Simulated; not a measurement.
# TiMo: a trial structure relaxed, part 2 of 2

The task: take a trial cell of TiMo to zero force and stress.

DFT PBE, scalar-relativistic, plane waves, PAW. The steps go on from the part before.

**5. Relaxation on the finer mesh**

The end of the coarse run is made exact in the group found at a tolerance of 0.06 Å and reduced to its primitive cell.

File input.yaml:

```yaml
crystal:
  lattice:
    - [2.6407693637, 0.0, 0.0]
    - [0.0, 2.6407693637, 0.0]
    - [0.0, 0.0, 4.6607470654]
  atoms:
    - { symbol: Ti, position: [0.5, 0.5, 0.5] }
    - { symbol: Mo, position: [0.0, 0.0, 0.0] }
basis:
  ecutwfc: 420
kpoints:
  mp_grid: { grid: [20, 20, 12] }
hamiltonian:
  xc: pbe
scf:
  occupations: { method: gaussian, width: 0.1 }
output:
  forces: true
  stress: true
  eigenvalues: true
  write_density: true
  write_potential: true
  elf: true
  volumetric_format: npy
relax:
  adjacent_minimum: "off"
  f_tol: 0.01
  max_steps: 80
  cell: { stress_tol: 0.05 }
```

Launch:

```
$ dft run input.yaml --threads 1 --pin off --max-ram 2560MiB --backend cpu --events-out ev --progress --plain --runs-dir out
```

Standard output (excerpt; [...] marks lines left out):

```text
Warning: RAYON_NUM_THREADS=1 ignored (pool sized by the plan → 1); use --threads N
[...]
Pseudopotentials: kind: paw
Pseudopotential: Ti, paw, valence charge 12, recommended cutoff 420 eV (normal), Ti.paw
Pseudopotential: Mo, paw, valence charge 14, recommended cutoff 420 eV (normal), Mo.paw
Functional definition: PBE
[...]
Crystal: 2 atoms, lattice volume = 32.502 Å³
Basis set: ecut = 420 eV, 627 PW (Γ), exchange–correlation on 36×36×64 points (8 copies of the dense FFT grid, shifted against one another)
Bands: 17, of which v1, the nominal top of the filled ones, is band 13 counted from 1 (12 counted from 0)
Symmetry: 16 space group operations
Space group: P4/mmm (ITA 123), of the structure as read, at distance tolerance 3.2e-5 Å
k-points: 462 of 4800
[...]
SCF iter   1: F=—  HF=-7455.508514 eV  |F-HF|=—  |Δ(HF+E_count)|=         —  Δρ=7.21e-3  dr2=2.41e-2  ethr=1.77e-3  ⟨swp⟩=4.8  Hψ=33219  notcnv=0
[...]
--- Stress (GPa, compression-positive) ---
       -0.001416       0.000000       0.000000
        0.000000      -0.001416       0.000000
        0.000000       0.000000       0.000071
  P = ⅓ Tr σ = -0.0009 GPa (-0.009 kbar)
--- Band table (eV; the first three rows and the last of 462) ---
  k-point 0: bands = ["-43.7167", "-39.5025", "-17.8146", "-17.1390", "-17.1390", "-15.6860", "-15.3203", "-15.3203", "10.5950", "13.0517", "13.4799", "16.3180", "17.6584", "18.0777", "18.1597", "18.1597", "20.6660"]
[...]
--- Relaxed structure (4 steps of the walk, 4 accepted, 1 SCFs on fresh bases) ---
  F+E_penalty+E_count = -7455.50692742 eV   max|allowed force component| = 4.398e-29 eV/Å   (the final SCF, on the basis selected at the relaxed cell)
  cell:  # Å, volume = 32.5480 Å³
    - [2.643888876392613, 1.2450558371367189e-36, 0.0]
    - [1.2450558371367189e-36, 2.643888876392613, 0.0]
    - [0.0, 0.0, 4.656261108326875]
  atoms:
    - { symbol: Ti, position: [0.49999999999999994, 0.49999999999999994, 0.49999999999999994] }
    - { symbol: Mo, position: [4.433527552662126e-36, -2.670799730519353e-37, 0.0] }
```

It took 59 s on 1 thread of Intel Xeon at 2.70GHz, shared host; peak memory 0.56 GiB.

Relaxation path:

| step | E - E(step 1) (eV/cell) | largest force component (eV/Å) | pressure (GPa) | volume (Å³) |
| --- | --- | --- | --- | --- |
| 1 | 0.0000 | 0.0000 | 0.24 | 32.50 |
| 2 | -0.0001 | 0.0000 | -0.15 | 32.58 |
| 3 | -0.0001 | 0.0000 | 0.03 | 32.54 |
| 4 | -0.0001 | 0.0000 | 0.00 | 32.55 |
| 5 | -0.0001 | 0.0000 | 0.00 | 32.55 |

Step 1 is the start. Step 5 repeats the geometry before it on a plane-wave basis chosen anew for that cell, so its energy need not be comparable with the rows above.

|  | before | after | change |
| --- | --- | --- | --- |
| a (Å) | 2.641 | 2.644 | +0.1 % |
| b (Å) | 2.641 | 2.644 | +0.1 % |
| c (Å) | 4.661 | 4.656 | -0.1 % |
| volume (Å³/atom) | 16.25 | 16.27 | +0.1 % |
| shortest distance (Å) | 2.641 | 2.644 | +0.1 % |
| space group (0.01 Å) | P4/mmm | P4/mmm | same |

Forces and stress were held to the start's 16 operations: a distortion of lower symmetry was not tested.

Density in a lattice plane of the grid's cell (edges 2.64 and 4.66 Å, at 0.500 of the third edge), which holds Ti.

Ten even steps from ' ' (0.19 e/Å³) to '@' (10.23 e/Å³):
```
                            
                            
                            
                            
                            
                            
          ....::....        
        ..--++++++--..      
      ..--**%%@@%%**--..    
      ..==##@@@@@@##==..    
      ..--**%%@@%%**--..    
        ..--++++++--..      
          ....::....        
                            
                            
                            
                            
                            
                            
                            
```
Columns run along the first of these edges and rows up along the second, over one cell in 14 and 20 even steps from the bottom left corner. Atoms in the plane (fractional): Ti at (0.50, 0.50).

ELF in the same plane.

Ten even steps from ' ' (0.00) to '@' (0.68):
```
========++**######**++======
++++++++++**######**++++++++
****************************
####****++==========++****##
%%##**==--::......::--==**##
##**==::..::::::::::..::==**
++==::::--++######++--::::==
==--::==##@@%%%%%%@@##==::--
--::--**@@%%==::==%%@@**--::
::::--##@@**      **@@##--::
--::--**@@%%==::==%%@@**--::
==--::==##@@%%%%%%@@##==::--
++==::::--++######++--::::==
##**==::..::::::::::..::==**
%%##**==--::......::--==**##
####****++==========++****##
****************************
++++++++++**######**++++++++
========++**######**++======
==========++######++========
```
Columns run along the first of these edges and rows up along the second, over one cell in 14 and 20 even steps from the bottom left corner. Atoms in the plane (fractional): Ti at (0.50, 0.50).

Both are smooth fields of the valence electrons: close to the nuclei they are not physical.

The highest ELF values outside the cores: 0.63 between the atoms, 1.9 Å from Ti.

**6. Variant: eigensolver.kind davidson**

input.yaml, as its differences from that of step 5:

```diff
@@ -16,10 +16,7 @@
   occupations: { method: gaussian, width: 0.1 }
+  eigensolver: { kind: davidson }
 output:
   forces: true
+  eigenvalues: true
   stress: true
-  eigenvalues: true
-  write_density: true
-  write_potential: true
-  elf: true
-  volumetric_format: npy
 relax:
```

Launch:

```
$ dft run input.yaml --threads 1 --pin off --max-ram 2560MiB --backend cpu --events-out ev --progress --plain --runs-dir out
```

Standard output (excerpt; [...] marks lines left out):

```text
Warning: RAYON_NUM_THREADS=1 ignored (pool sized by the plan → 1); use --threads N
[...]
Pseudopotentials: kind: paw
Pseudopotential: Ti, paw, valence charge 12, recommended cutoff 420 eV (normal), Ti.paw
Pseudopotential: Mo, paw, valence charge 14, recommended cutoff 420 eV (normal), Mo.paw
Functional definition: PBE
[...]
Crystal: 2 atoms, lattice volume = 32.502 Å³
Basis set: ecut = 420 eV, 627 PW (Γ), exchange–correlation on 36×36×64 points (8 copies of the dense FFT grid, shifted against one another)
Bands: 17, of which v1, the nominal top of the filled ones, is band 13 counted from 1 (12 counted from 0)
Symmetry: 16 space group operations
Space group: P4/mmm (ITA 123), of the structure as read, at distance tolerance 3.2e-5 Å
k-points: 462 of 4800
[...]
SCF iter   1: F=—  HF=-7455.508716 eV  |F-HF|=—  |Δ(HF+E_count)|=         —  Δρ=7.23e-3  dr2=2.46e-2  ethr=1.77e-3  ⟨swp⟩=4.9  Hψ=30124  notcnv=0
[...]
  atom   2  Mo     0.00000000     0.00000000     0.00000000
[...]
--- Stress (GPa, compression-positive) ---
       -0.001398       0.000000       0.000000
        0.000000      -0.001398       0.000000
        0.000000       0.000000       0.000075
  P = ⅓ Tr σ = -0.0009 GPa (-0.009 kbar)
--- Band table (eV; the first three rows and the last of 462) ---
  k-point 0: bands = ["-43.7167", "-39.5025", "-17.8146", "-17.1390", "-17.1390", "-15.6860", "-15.3203", "-15.3203", "10.5950", "13.0517", "13.4799", "16.3180", "17.6584", "18.0777", "18.1597", "18.1597", "20.6660"]
[...]
--- Relaxed structure (4 steps of the walk, 4 accepted, 1 SCFs on fresh bases) ---
  F+E_penalty+E_count = -7455.50692742 eV   max|allowed force component| = 1.400e-29 eV/Å   (the final SCF, on the basis selected at the relaxed cell)
  cell:  # Å, volume = 32.5480 Å³
    - [2.64388875316413, 0.0, 0.0]
    - [0.0, 2.64388875316413, 0.0]
    - [0.0, 0.0, 4.656261240962408]
  atoms:
    - { symbol: Ti, position: [0.5000000000000001, 0.5000000000000001, 0.5] }
    - { symbol: Mo, position: [-4.113031584999805e-36, -2.848853045887311e-37, 0.0] }
```

Run time: 65 s. Hardware: 1 thread of Intel Xeon at 2.70GHz, shared host; peak memory 0.49 GiB.

```
    run     ending  energy change  pressure (GPa)  gap (eV)  force (eV/Å)  cycles  time
 step 5  converged              0             0.0      0.00          0.00       -  59 s
variant  converged   0.0 meV/atom             0.0      0.00          0.00       -  65 s
```

Same state: the changed solver leaves the energy within 0.5 meV/atom.

**7. Summary of results**

The summary covers parts 1 to 2. Changes of volume or cell count from the first structure of part 1.

```
                              quantity                                                                      value
symmetry at the end (tolerance 0.05 Å)                                               space group P4/mmm (No. 123)
                     conventional cell  a = 2.644 Å, b = 2.644 Å, c = 4.656 Å, α = 90.00°, β = 90.00°, γ = 90.00°
                                volume                                                              16.27 Å³/atom
              energy over the elements                                                              +0.10 eV/atom
                       gap on the mesh                                                               none (metal)
```

**Reading.** The space group P4/mmm (No. 123) is kept, and the volume per atom grows by 1.9 % from the first guess. The formation energy is positive, so the separate elements lie lower. No finished test with a distortion of lower symmetry is shown, so the end may be a saddle point. Other magnetic orders were not searched.
